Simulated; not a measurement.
# MgZn3O4: lattice vibrations and screening, part 2 of 4

This session takes MgZn3O4 and sets out to find the equilibrium cell, relax to small forces and stress and get the zone-centre modes.

DFT PBEsol, scalar-relativistic, plane waves, PAW.

### Step 3. Relaxing cell and atoms

Changes to input.yaml since step 2:

```diff
@@ -17,3 +17,3 @@
 kpoints:
-  mp_grid: { grid: [6, 4, 4] }
+  mp_grid: { grid: [8, 6, 6] }
 hamiltonian:
@@ -21,3 +21,3 @@
 scf:
-  occupations: { method: gaussian, width: 0.1 }
+  occupations: { method: gaussian, width: 0.02 }
 output:
@@ -26 +26,6 @@
   eigenvalues: true
+relax:
+  adjacent_minimum: "off"
+  f_tol: 0.005
+  max_steps: 80
+  cell: { stress_tol: 0.05 }
```

The run is started by

```console
dft run input.yaml --threads 2 --pin off --max-ram 5120MiB --backend cpu --events-out ev --progress --plain --runs-dir out
```

The program printed:

```text
Warning: RAYON_NUM_THREADS=2 ignored (pool sized by the plan → 2); use --threads N
[... 8 set-up lines as earlier in the session ...]
Crystal: 8 atoms, lattice volume = 95.005 Å³
Basis set: ecut = 420 eV, 1865 PW (Γ), exchange–correlation on 48×72×80 points (8 copies of the dense FFT grid, shifted against one another)
Bands: 43, of which v1, the nominal top of the filled ones, is band 35 counted from 1 (34 counted from 0)
[... 2 set-up lines as earlier in the session ...]
k-points: 100 of 288 (time reversal used)
[... 13 set-up lines as earlier in the session ...]
SCF iter   1: F=—  HF=-14002.104596 eV  |F-HF|=—  |Δ(HF+E_count)|=         —  Δρ=1.54e-2  dr2=1.84e-1  ethr=1.77e-3  ⟨swp⟩=6.4  Hψ=18441  notcnv=0  defer=1
preconditioner: auto → Resta (q_TF=auto, 2.593 Å⁻¹)  ε∞=6.5  [insulator: Δε(μ)=1.085 eV  Ē_g=12.797 eV  σ=0.020 eV  W_gap=1.00  n_scr=34 (ndim 8)  ℏωp=30.0 eV  f_vac=0.036  D(μ)=0.00/eV (n_scr^D=0)  ε∞_Penn≈6.5]
SCF iter   2: F=—  HF=-14002.054188 eV  |F-HF|=—  |Δ(HF+E_count)|=   5.04e-2  Δρ=2.24e-3  dr2=2.27e-3  ethr=2.63e-4  ⟨swp⟩=2.9  Hψ=8702  notcnv=0  defer=268
SCF iter   3: F=—  HF=-14002.054008 eV  |F-HF|=—  |Δ(HF+E_count)|=   1.80e-4  Δρ=1.17e-3  dr2=1.03e-3  ethr=3.24e-6  ⟨swp⟩=2.6  Hψ=7378  notcnv=0  defer=268
SCF iter   4: F=—  HF=-14002.054037 eV  |F-HF|=—  |Δ(HF+E_count)|=   2.81e-5  Δρ=5.00e-4  dr2=2.25e-4  ethr=1.47e-6  ⟨swp⟩=1.0  Hψ=4032  notcnv=0  defer=268
SCF iter   5: F=—  HF=-14002.054021 eV  |F-HF|=—  |Δ(HF+E_count)|=   1.58e-5  Δρ=1.71e-4  dr2=2.63e-5  ethr=3.22e-7  ⟨swp⟩=2.0  Hψ=7352  notcnv=0  defer=268
SCF iter   6: F=—  HF=-14002.054102 eV  |F-HF|=—  |Δ(HF+E_count)|=   8.16e-5  Δρ=7.42e-5  dr2=3.62e-6  ethr=3.76e-8  ⟨swp⟩=2.0  Hψ=7432  notcnv=0  defer=268
SCF iter   7: F=—  HF=-14002.054104 eV  |F-HF|=—  |Δ(HF+E_count)|=   1.51e-6  Δρ=2.16e-5  dr2=4.00e-7  ethr=5.17e-9  ⟨swp⟩=2.0  Hψ=6731  notcnv=0  defer=268
SCF iter   8: F=-14002.054104 eV  HF=-14002.054104 eV  |F-HF|=6.60e-8  |Δ(HF+E_count)|=   1.22e-7  Δρ=8.08e-6  dr2=5.48e-8  ethr=1.43e-10  ⟨swp⟩=8.8  Hψ=18671  notcnv=0
SCF 1 converged in 8 iterations: F = -14002.054104 eV  dr2 = 5.48e-8
relax step   1: F+E_penalty+E_count = -14002.05410404 eV  Δ(F+E_penalty+E_count) = +0.000e0 eV  max|allowed force component| = 2.271e-1 eV/Å  Δτ_max = 0.0000 Å  P = -0.797 GPa  Ω = 95.005 Å³  (8 SCF iters, dr2 threshold 1.00e-7 eV, accepted)
Crystal: 8 atoms, lattice volume = 94.728 Å³
Basis set: ecut = 420 eV, 1857 PW (Γ), exchange–correlation on 48×72×80 points (8 copies of the dense FFT grid, shifted against one another)
Initial density: handed on by an earlier stage of this run
Initial wavefunctions: those handed on with the density
iter 1 solved again at ethr=1.22e-6 eV; its pass at ethr=3.10e-3 eV (dr2=8.56e-4 eV) is discarded
SCF iter   1: F=—  HF=-14002.060791 eV  |F-HF|=—  |Δ(HF+E_count)|=         —  Δρ=1.26e-3  dr2=8.82e-4  ethr=1.22e-6  ⟨swp⟩=2.0  Hψ=19060  notcnv=0
preconditioner: auto → Resta (q_TF=auto, 2.594 Å⁻¹)  ε∞=6.4  [insulator: Δε(μ)=1.228 eV  Ē_g=12.871 eV  σ=0.020 eV  W_gap=1.00  n_scr=34 (ndim 8)  ℏωp=30.0 eV  f_vac=0.030  D(μ)=0.00/eV (n_scr^D=0)  ε∞_Penn≈6.4]
SCF iter   2: F=—  HF=-14002.060542 eV  |F-HF|=—  |Δ(HF+E_count)|=   2.49e-4  Δρ=6.03e-4  dr2=1.83e-4  ethr=1.22e-6  ⟨swp⟩=2.8  Hψ=7214  notcnv=0
SCF iter   3: F=—  HF=-14002.060570 eV  |F-HF|=—  |Δ(HF+E_count)|=   2.81e-5  Δρ=2.12e-4  dr2=3.46e-5  ethr=2.62e-7  ⟨swp⟩=2.0  Hψ=6939  notcnv=0
SCF iter   4: F=—  HF=-14002.060565 eV  |F-HF|=—  |Δ(HF+E_count)|=   5.39e-6  Δρ=5.87e-5  dr2=3.38e-6  ethr=4.94e-8  ⟨swp⟩=2.0  Hψ=7056  notcnv=0
SCF iter   5: F=—  HF=-14002.060566 eV  |F-HF|=—  |Δ(HF+E_count)|=   1.37e-6  Δρ=4.59e-5  dr2=1.70e-6  ethr=1.14e-9  ⟨swp⟩=6.3  Hψ=19225  notcnv=0
SCF iter   6: F=-14002.060565 eV  HF=-14002.060565 eV  |F-HF|=1.81e-8  |Δ(HF+E_count)|=   5.82e-7  Δρ=1.04e-5  dr2=1.61e-7  ethr=1.14e-9  ⟨swp⟩=3.0  Hψ=16798  notcnv=0
SCF 2 converged in 6 iterations: F = -14002.060565 eV  dr2 = 1.61e-7
relax step   2: F+E_penalty+E_count = -14002.06056533 eV  Δ(F+E_penalty+E_count) = -6.461e-3 eV  max|allowed force component| = 1.370e-1 eV/Å  Δτ_max = 0.0076 Å  P = -0.395 GPa  Ω = 94.728 Å³  energy of the carried Pulay correction = +1.207e-3 eV  (6 SCF iters, dr2 threshold 8.00e-7 eV, accepted)
Crystal: 8 atoms, lattice volume = 94.444 Å³
iter 1 solved again at ethr=1.96e-6 eV; its pass at ethr=3.10e-3 eV (dr2=1.37e-3 eV) is discarded
SCF iter   1: F=—  HF=-14002.064918 eV  |F-HF|=—  |Δ(HF+E_count)|=         —  Δρ=1.62e-3  dr2=1.41e-3  ethr=1.96e-6  ⟨swp⟩=2.6  Hψ=19463  notcnv=0
preconditioner: auto → Resta (q_TF=auto, 2.595 Å⁻¹)  ε∞=6.4  [insulator: Δε(μ)=1.235 eV  Ē_g=12.892 eV  σ=0.020 eV  W_gap=1.00  n_scr=34 (ndim 8)  ℏωp=30.1 eV  f_vac=0.030  D(μ)=0.00/eV (n_scr^D=0)  ε∞_Penn≈6.4]
SCF iter   2: F=—  HF=-14002.064502 eV  |F-HF|=—  |Δ(HF+E_count)|=   4.16e-4  Δρ=7.78e-4  dr2=3.01e-4  ethr=1.96e-6  ⟨swp⟩=2.5  Hψ=7114  notcnv=0
SCF iter   3: F=—  HF=-14002.064488 eV  |F-HF|=—  |Δ(HF+E_count)|=   1.42e-5  Δρ=2.68e-4  dr2=5.75e-5  ethr=4.30e-7  ⟨swp⟩=2.0  Hψ=6940  notcnv=0
SCF iter   4: F=—  HF=-14002.064479 eV  |F-HF|=—  |Δ(HF+E_count)|=   8.91e-6  Δρ=7.33e-5  dr2=5.27e-6  ethr=8.21e-8  ⟨swp⟩=2.0  Hψ=6910  notcnv=0
SCF iter   5: F=—  HF=-14002.064481 eV  |F-HF|=—  |Δ(HF+E_count)|=   2.15e-6  Δρ=5.91e-5  dr2=2.66e-6  ethr=7.53e-9  ⟨swp⟩=2.0  Hψ=7459  notcnv=0
SCF iter   6: F=-14002.064480 eV  HF=-14002.064480 eV  |F-HF|=1.24e-8  |Δ(HF+E_count)|=   1.04e-6  Δρ=1.25e-5  dr2=2.31e-7  ethr=1.14e-9  ⟨swp⟩=3.1  Hψ=18381  notcnv=0
SCF 3 converged in 6 iterations: F = -14002.064480 eV  dr2 = 2.31e-7
relax step   3: F+E_penalty+E_count = -14002.06447993 eV  Δ(F+E_penalty+E_count) = -3.915e-3 eV  max|allowed force component| = 3.237e-2 eV/Å  Δτ_max = 0.0113 Å  P = +0.022 GPa  Ω = 94.444 Å³  energy of the carried Pulay correction = +2.446e-3 eV  (6 SCF iters, dr2 threshold 8.00e-7 eV, accepted)
Crystal: 8 atoms, lattice volume = 94.479 Å³
iter 1 solved again at ethr=3.26e-7 eV; its pass at ethr=3.10e-3 eV (dr2=2.28e-4 eV) is discarded
SCF iter   1: F=—  HF=-14002.064647 eV  |F-HF|=—  |Δ(HF+E_count)|=         —  Δρ=7.58e-4  dr2=2.27e-4  ethr=3.26e-7  ⟨swp⟩=2.0  Hψ=19194  notcnv=0
preconditioner: auto → Resta (q_TF=auto, 2.595 Å⁻¹)  ε∞=6.4  [insulator: Δε(μ)=1.235 eV  Ē_g=12.886 eV  σ=0.020 eV  W_gap=1.00  n_scr=34 (ndim 8)  ℏωp=30.1 eV  f_vac=0.031  D(μ)=0.00/eV (n_scr^D=0)  ε∞_Penn≈6.4]
SCF iter   2: F=—  HF=-14002.064570 eV  |F-HF|=—  |Δ(HF+E_count)|=   7.71e-5  Δρ=3.71e-4  dr2=5.64e-5  ethr=3.25e-7  ⟨swp⟩=2.0  Hψ=6913  notcnv=0
SCF iter   3: F=—  HF=-14002.064614 eV  |F-HF|=—  |Δ(HF+E_count)|=   4.41e-5  Δρ=5.42e-5  dr2=2.69e-6  ethr=8.05e-8  ⟨swp⟩=2.0  Hψ=6915  notcnv=0
SCF iter   4: F=—  HF=-14002.064615 eV  |F-HF|=—  |Δ(HF+E_count)|=   4.45e-7  Δρ=3.93e-5  dr2=1.04e-6  ethr=3.85e-9  ⟨swp⟩=2.0  Hψ=7270  notcnv=0
SCF iter   5: F=—  HF=-14002.064614 eV  |F-HF|=—  |Δ(HF+E_count)|=   1.87e-7  Δρ=9.89e-6  dr2=9.20e-8  ethr=1.49e-9  ⟨swp⟩=2.0  Hψ=7158  notcnv=0
SCF iter   6: F=-14002.064614 eV  HF=-14002.064614 eV  |F-HF|=3.10e-8  |Δ(HF+E_count)|=   3.68e-9  Δρ=6.29e-6  dr2=3.45e-8  ethr=9.35e-11  ⟨swp⟩=4.2  Hψ=14984  notcnv=0
SCF 4 converged in 6 iterations: F = -14002.064614 eV  dr2 = 3.45e-8
relax step   4: F+E_penalty+E_count = -14002.06461430 eV  Δ(F+E_penalty+E_count) = -1.344e-4 eV  max|allowed force component| = 5.229e-3 eV/Å  Δτ_max = 0.0040 Å  P = -0.041 GPa  Ω = 94.479 Å³  energy of the carried Pulay correction = +2.294e-3 eV  (6 SCF iters, dr2 threshold 6.55e-8 eV, accepted)
Crystal: 8 atoms, lattice volume = 94.453 Å³
iter 1 solved again at ethr=1.13e-8 eV; its pass at ethr=3.10e-3 eV (dr2=7.88e-6 eV) is discarded
SCF iter   1: F=—  HF=-14002.064681 eV  |F-HF|=—  |Δ(HF+E_count)|=         —  Δρ=1.33e-4  dr2=7.99e-6  ethr=1.13e-8  ⟨swp⟩=2.0  Hψ=18516  notcnv=0
preconditioner: auto → Resta (q_TF=auto, 2.595 Å⁻¹)  ε∞=6.4  [insulator: Δε(μ)=1.236 eV  Ē_g=12.889 eV  σ=0.020 eV  W_gap=1.00  n_scr=34 (ndim 8)  ℏωp=30.1 eV  f_vac=0.031  D(μ)=0.00/eV (n_scr^D=0)  ε∞_Penn≈6.4]
SCF iter   2: F=—  HF=-14002.064741 eV  |F-HF|=—  |Δ(HF+E_count)|=   5.98e-5  Δρ=6.49e-5  dr2=1.87e-6  ethr=1.13e-8  ⟨swp⟩=2.0  Hψ=7346  notcnv=0
SCF iter   3: F=—  HF=-14002.064741 eV  |F-HF|=—  |Δ(HF+E_count)|=   4.99e-7  Δρ=1.95e-5  dr2=2.87e-7  ethr=2.67e-9  ⟨swp⟩=2.0  Hψ=6994  notcnv=0
SCF iter   4: F=—  HF=-14002.064741 eV  |F-HF|=—  |Δ(HF+E_count)|=   5.41e-8  Δρ=6.11e-6  dr2=3.29e-8  ethr=4.10e-10  ⟨swp⟩=2.0  Hψ=7087  notcnv=0
SCF iter   5: F=—  HF=-14002.064741 eV  |F-HF|=—  |Δ(HF+E_count)|=   1.27e-8  Δρ=4.44e-6  dr2=1.46e-8  ethr=1.42e-11  ⟨swp⟩=4.3  Hψ=15468  notcnv=0
SCF iter   6: F=-14002.064741 eV  HF=-14002.064741 eV  |F-HF|=1.24e-10  |Δ(HF+E_count)|=   3.72e-9  Δρ=1.04e-6  dr2=1.18e-9  ethr=1.42e-11  ⟨swp⟩=4.0  Hψ=14810  notcnv=0
SCF 5 converged in 6 iterations: F = -14002.064741 eV  dr2 = 1.18e-9
relax step   5: F+E_penalty+E_count = -14002.06474076 eV  Δ(F+E_penalty+E_count) = -1.265e-4 eV  max|allowed force component| = 7.828e-4 eV/Å  Δτ_max = 0.0008 Å  P = -0.001 GPa  Ω = 94.453 Å³  energy of the carried Pulay correction = +2.408e-3 eV  (6 SCF iters, dr2 threshold 9.92e-9 eV, accepted)
Initial wavefunctions: pseudopotential atomic-orbital guess (no wavefunctions were taken with the density)
iter 1 solved again at ethr=2.93e-8 eV; its pass at ethr=3.10e-3 eV (dr2=2.05e-5 eV) is discarded
SCF iter   1: F=—  HF=-14002.062236 eV  |F-HF|=—  |Δ(HF+E_count)|=         —  Δρ=5.99e-5  dr2=5.05e-7  ethr=2.93e-8  ⟨swp⟩=3.3  Hψ=31283  notcnv=0
preconditioner: auto → Resta (q_TF=auto, 2.595 Å⁻¹)  ε∞=6.4  [insulator: Δε(μ)=1.236 eV  Ē_g=12.888 eV  σ=0.020 eV  W_gap=1.00  n_scr=34 (ndim 8)  ℏωp=30.1 eV  f_vac=0.031  D(μ)=0.00/eV (n_scr^D=0)  ε∞_Penn≈6.4]
SCF iter   2: F=—  HF=-14002.062296 eV  |F-HF|=—  |Δ(HF+E_count)|=   6.02e-5  Δρ=3.32e-5  dr2=2.76e-7  ethr=7.21e-10  ⟨swp⟩=2.0  Hψ=7800  notcnv=0
SCF iter   3: F=—  HF=-14002.062297 eV  |F-HF|=—  |Δ(HF+E_count)|=   1.45e-7  Δρ=1.30e-5  dr2=2.27e-8  ethr=3.95e-10  ⟨swp⟩=2.1  Hψ=6592  notcnv=0
SCF iter   4: F=—  HF=-14002.062297 eV  |F-HF|=—  |Δ(HF+E_count)|=   2.93e-8  Δρ=2.61e-6  dr2=3.76e-9  ethr=3.25e-11  ⟨swp⟩=2.0  Hψ=7400  notcnv=0
SCF iter   5: F=—  HF=-14002.062297 eV  |F-HF|=—  |Δ(HF+E_count)|=   1.59e-9  Δρ=5.51e-7  dr2=8.49e-11  ethr=5.38e-12  ⟨swp⟩=2.0  Hψ=7067  notcnv=0
SCF iter   6: F=-14002.062297 eV  HF=-14002.062297 eV  |F-HF|=3.64e-12  |Δ(HF+E_count)|=  3.84e-10  Δρ=2.50e-7  dr2=2.47e-11  ethr=1.00e-12  ⟨swp⟩=4.5  Hψ=15504  notcnv=0
SCF 6 converged in 6 iterations: F = -14002.062297 eV  dr2 = 2.47e-11
relax step   6: F+E_penalty+E_count = -14002.06229665 eV  Δ(F+E_penalty+E_count) = +2.444e-3 eV  max|allowed force component| = 9.104e-4 eV/Å  Δτ_max = 0.0000 Å  P = -0.038 GPa  Ω = 94.453 Å³  stress off target by 5.67e-2 GPa  SCF on the basis re-selected at this cell (its energy is not comparable with the rows above)  (6 SCF iters)
basis re-selected at this cell: Δ(F+E_penalty+E_count) = +2.444e-3 eV, ΔP = -0.038 GPa vs the last step (what re-selecting the basis moved, of the pressure what is left beyond the Pulay correction that the steps carried, after the strain that the cell walked since its last selection, with what the two solves' SCF thresholds leave and, on support functions, any second-order correction that the steps lacked; it is no measure of the basis error at this ecutwfc). This SCF's stress stands 5.67e-2 GPa from its target on what of the cell is left free (relax.cell.stress_tol is 5.00e-2 GPa) and its largest allowed force component is 9.10e-4 eV/Å (relax.f_tol is 5.00e-3 eV/Å): not within both, so this SCF does not close the relaxation
Crystal: 8 atoms, lattice volume = 94.427 Å³
iter 1 solved again at ethr=2.14e-9 eV; its pass at ethr=3.10e-3 eV (dr2=1.50e-6 eV) is discarded
SCF iter   1: F=—  HF=-14002.062354 eV  |F-HF|=—  |Δ(HF+E_count)|=         —  Δρ=5.06e-5  dr2=1.40e-6  ethr=2.14e-9  ⟨swp⟩=2.0  Hψ=17864  notcnv=0
preconditioner: auto → Resta (q_TF=auto, 2.596 Å⁻¹)  ε∞=6.4  [insulator: Δε(μ)=1.237 eV  Ē_g=12.890 eV  σ=0.020 eV  W_gap=1.00  n_scr=34 (ndim 8)  ℏωp=30.1 eV  f_vac=0.031  D(μ)=0.00/eV (n_scr^D=0)  ε∞_Penn≈6.4]
SCF iter   2: F=—  HF=-14002.062415 eV  |F-HF|=—  |Δ(HF+E_count)|=   6.11e-5  Δρ=2.40e-5  dr2=3.04e-7  ethr=2.01e-9  ⟨swp⟩=2.0  Hψ=7762  notcnv=0
SCF iter   3: F=—  HF=-14002.062415 eV  |F-HF|=—  |Δ(HF+E_count)|=   3.95e-8  Δρ=8.32e-6  dr2=6.52e-8  ethr=4.34e-10  ⟨swp⟩=2.8  Hψ=8454  notcnv=0
SCF iter   4: F=—  HF=-14002.062415 eV  |F-HF|=—  |Δ(HF+E_count)|=   2.39e-9  Δρ=3.80e-6  dr2=1.25e-8  ethr=9.32e-11  ⟨swp⟩=2.0  Hψ=6999  notcnv=0
SCF iter   5: F=-14002.062415 eV  HF=-14002.062415 eV  |F-HF|=2.01e-9  |Δ(HF+E_count)|=  1.15e-10  Δρ=1.80e-6  dr2=3.16e-9  ethr=1.15e-11  ⟨swp⟩=4.1  Hψ=14874  notcnv=0
SCF 7 converged in 5 iterations: F = -14002.062415 eV  dr2 = 3.16e-9
relax step   7: F+E_penalty+E_count = -14002.06241533 eV  Δ(F+E_penalty+E_count) = -1.187e-4 eV  max|allowed force component| = 9.107e-4 eV/Å  Δτ_max = 0.0003 Å  P = +0.000 GPa  Ω = 94.427 Å³  energy of the carried Pulay correction = +1.137e-4 eV  (5 SCF iters, dr2 threshold 8.03e-9 eV, accepted)
iter 1 solved again at ethr=3.08e-8 eV; its pass at ethr=3.10e-3 eV (dr2=2.15e-5 eV) is discarded
SCF iter   1: F=—  HF=-14002.062224 eV  |F-HF|=—  |Δ(HF+E_count)|=         —  Δρ=5.98e-6  dr2=1.06e-8  ethr=3.08e-8  ⟨swp⟩=3.4  Hψ=31166  notcnv=0
SCF iter   2: F=—  HF=-14002.062285 eV  |F-HF|=—  |Δ(HF+E_count)|=   6.04e-5  Δρ=3.03e-6  dr2=4.57e-9  ethr=1.52e-11  ⟨swp⟩=3.0  Hψ=11168  notcnv=0
SCF iter   3: F=—  HF=-14002.062285 eV  |F-HF|=—  |Δ(HF+E_count)|=  2.49e-10  Δρ=1.68e-6  dr2=1.24e-9  ethr=6.53e-12  ⟨swp⟩=2.5  Hψ=6941  notcnv=0
SCF iter   4: F=—  HF=-14002.062285 eV  |F-HF|=—  |Δ(HF+E_count)|=  7.44e-10  Δρ=6.15e-7  dr2=2.55e-10  ethr=1.77e-12  ⟨swp⟩=2.0  Hψ=6840  notcnv=0
SCF iter   5: F=-14002.062285 eV  HF=-14002.062285 eV  |F-HF|=0.00e0  |Δ(HF+E_count)|=  7.09e-11  Δρ=2.95e-7  dr2=5.21e-11  ethr=1.00e-12  ⟨swp⟩=4.3  Hψ=15519  notcnv=0
SCF 8 converged in 5 iterations: F = -14002.062285 eV  dr2 = 5.21e-11
relax step   8: F+E_penalty+E_count = -14002.06228451 eV  Δ(F+E_penalty+E_count) = +1.308e-4 eV  max|allowed force component| = 8.930e-4 eV/Å  Δτ_max = 0.0000 Å  P = -0.001 GPa  Ω = 94.427 Å³  stress off target by 2.74e-3 GPa  SCF on the basis re-selected at this cell (its energy is not comparable with the rows above)  (5 SCF iters)
basis re-selected at this cell: Δ(F+E_penalty+E_count) = +1.308e-4 eV, ΔP = -0.001 GPa vs the last step (what re-selecting the basis moved, of the pressure what is left beyond the Pulay correction that the steps carried, after the strain that the cell walked since its last selection, with what the two solves' SCF thresholds leave and, on support functions, any second-order correction that the steps lacked; it is no measure of the basis error at this ecutwfc). This SCF's stress stands 2.74e-3 GPa from its target on what of the cell is left free (relax.cell.stress_tol is 5.00e-2 GPa) and its largest allowed force component is 8.93e-4 eV/Å (relax.f_tol is 5.00e-3 eV/Å): within both
SCF converged after 5 iterations
Free energy (F): -14002.062285 eV
Harris-Foulkes:  -14002.062285 eV  (|F-HF|=0.00e0)
Internal energy: -14002.062285 eV  (E = F + TS)
E sigma→0 (E₀):  -14002.062285 eV
Fermi energy:    7.331404 eV
--- Per-component energies (eV) ---
  E_band       = -241.419603
  E_kinetic    = 1169.725019
  E_local      = -7871.462734  (includes V_loc(G=0)·N_el)
  E_nonlocal   = 2150.869898
  E_hartree    = 3126.360235
  E_xc         = -725.748348
  E_vxc        = -567.246371  (∫ρ·V_xc dr)
  E_paw        = -6274.516072  (= ΣΔE_a)
  E_vpaw       = -1376.034348  (= ΣTr[D̂ρ^β])
  E_aug_tail   = 0.008838  (compensation charges beyond the density's cutoff)
  E_ewald      = -5579.891199
  E_core_change = 2.592079  (= ΣΔE_core)
  E_smearing   = -0.000000  (= −TS)
  E_closure    = -0.000000  (closes the sum)
  Σ components = -14002.062285   (vs F -14002.062285, Δ=0.00e0)
--- Forces (eV/Å), atoms counted from 1 ---
  atom   1  Mg    -0.00000000    -0.00007940     0.00003551
  atom   2  Zn    -0.00000000    -0.00037439     0.00004584
  atom   3  Zn    -0.00000000    -0.00014088     0.00017583
  atom   4  Zn    -0.00000000     0.00038097     0.00008988
  atom   5  O     -0.00000000     0.00089313     0.00026845
  atom   6  O      0.00000000    -0.00025931    -0.00002330
  atom   7  O     -0.00000000    -0.00015544    -0.00038011
  atom   8  O     -0.00000000    -0.00026356    -0.00021643
  max |Σ_I F_I| component: 4.32e-6 eV/Å
--- Stress (GPa, compression-positive) ---
        0.001350       0.000000       0.000000
        0.000000      -0.001668      -0.000520
        0.000000      -0.000519      -0.002488
  P = ⅓ Tr σ = -0.0009 GPa (-0.009 kbar)
--- Band table (eV; the first three rows and the last of 100) ---
  k-point 0: bands = ["-65.6499", "-32.6121", "-32.6066", "-32.5946", "-11.0028", "-10.2795", "-10.2343", "-9.9870", "1.0487", "1.2327", "1.2575", "1.2786", "1.3761", "1.4682", "1.6132", "1.7340", "1.8046", "2.0583", "2.3561", "2.3975", "2.4260", "2.4757", "2.5380", "2.6005", "2.9654", "3.4891", "4.0370", "4.4708", "5.3855", "5.6202", "5.8271", "6.0232", "6.5764", "6.6827", "6.7131", "7.9497", "12.2885", "13.1242", "13.6920", "14.3050", "15.1048", "16.2147", "17.7676"]
  k-point 1: bands = ["-65.6499", "-32.6121", "-32.6066", "-32.5946", "-10.9644", "-10.3422", "-10.2162", "-9.9869", "1.0196", "1.2480", "1.2532", "1.2765", "1.4081", "1.4718", "1.6095", "1.7150", "1.8374", "2.0491", "2.3099", "2.3626", "2.4331", "2.5200", "2.5968", "2.6063", "2.9880", "3.4488", "4.0731", "4.5449", "5.5087", "5.6016", "5.6595", "6.0258", "6.2770", "6.5502", "6.6685", "8.4417", "12.1750", "12.8885", "14.2031", "14.4312", "15.0958", "16.1698", "17.9307"]
  k-point 2: bands = ["-65.6499", "-32.6121", "-32.6066", "-32.5946", "-10.8597", "-10.4836", "-10.1787", "-9.9997", "0.9931", "1.1842", "1.2926", "1.2993", "1.4535", "1.4886", "1.6578", "1.6606", "1.8803", "2.0141", "2.2685", "2.3115", "2.4296", "2.5171", "2.5933", "2.7067", "3.0598", "3.4208", "4.3100", "4.7134", "5.1873", "5.5189", "5.6477", "5.8476", "6.0711", "6.4562", "6.5622", "9.3361", "11.3588", "13.4380", "14.5114", "14.9193", "15.0840", "16.0716", "17.7643"]
  k-point 99: bands = ["-65.6489", "-32.6177", "-32.6104", "-32.6035", "-10.3008", "-10.1460", "-10.1325", "-10.0025", "0.7573", "0.8547", "1.1189", "1.1881", "1.6633", "1.7081", "1.7153", "1.7434", "1.8169", "2.0078", "2.2851", "2.5033", "2.5540", "2.6051", "2.6214", "2.7553", "2.9185", "3.1423", "3.5233", "4.8854", "4.9739", "5.2653", "5.3722", "5.4631", "5.5074", "5.5857", "5.6716", "12.4316", "12.6022", "12.6284", "12.9283", "15.2197", "15.2954", "15.3262", "16.6604"]
--- Relaxed structure (6 steps of the walk, 6 accepted, 2 SCFs on fresh bases) ---
  F+E_penalty+E_count = -14002.06228451 eV   max|allowed force component| = 8.930e-4 eV/Å   (the final SCF, on the basis selected at the relaxed cell)
  cell:  # Å, volume = 94.4271 Å³
    - [-3.2506886014702756, 0.0, 0.0]
    - [0.0, -0.00010123281708060148, -5.1859703465685785]
    - [0.0, -5.601329346895575, -0.00010944424823767837]
  atoms:
    - { symbol: Mg, position: [0.5, 0.5019201434562693, 0.16863071971782695] }
    - { symbol: Zn, position: [-0.0, 0.5042472717754878, 0.6655344111103837] }
    - { symbol: Zn, position: [1.0, -0.0013133018732762892, 0.33347150267291853] }
    - { symbol: Zn, position: [0.5, 0.0006361636731931268, 0.8324084751898475] }
    - { symbol: O, position: [1.0, 0.6184121412717064, 0.3318499727894414] }
    - { symbol: O, position: [0.5, 0.6192513533819584, 0.8338273638954345] }
    - { symbol: O, position: [0.5, 0.11979673228164513, 0.16721102877403934] }
    - { symbol: O, position: [-0.0, 0.12100949603301667, 0.667066525850108] }
```

Run time: 2.7 min. Hardware: 2 threads of Arm Neoverse V2, shared host; peak memory 0.64 GiB.

The steps of the relaxation:

```csv
step,energy from step 1 (eV/cell),largest force component (eV/Å),pressure (GPa),volume (Å³)
1,0.0000,0.2271,-0.80,95.01
2,-0.0065,0.1370,-0.40,94.73
3,-0.0104,0.0324,0.02,94.44
4,-0.0105,0.0052,-0.04,94.48
5,-0.0106,0.0008,0.00,94.45
6,-0.0082,0.0009,-0.04,94.45
7,-0.0083,0.0009,0.00,94.43
8,-0.0082,0.0009,0.00,94.43
```

Step 1 is the start. Steps 6, 8 each repeat the geometry before them on a plane-wave basis chosen anew, so the energy can jump there without any move.

|  | before | after | change |
| --- | --- | --- | --- |
| a (Å) | 3.247 | 3.251 | +0.1 % |
| b (Å) | 5.202 | 5.186 | -0.3 % |
| c (Å) | 5.624 | 5.601 | -0.4 % |
| volume (Å³/atom) | 11.88 | 11.80 | -0.6 % |
| shortest distance (Å) | 1.972 | 1.960 | -0.6 % |
| space group (0.01 Å) | Pm | Pm | same |

The run keeps the 2 symmetry operations of the start, so it could not have lowered the symmetry.

(Part 2 of 4 ends here.)
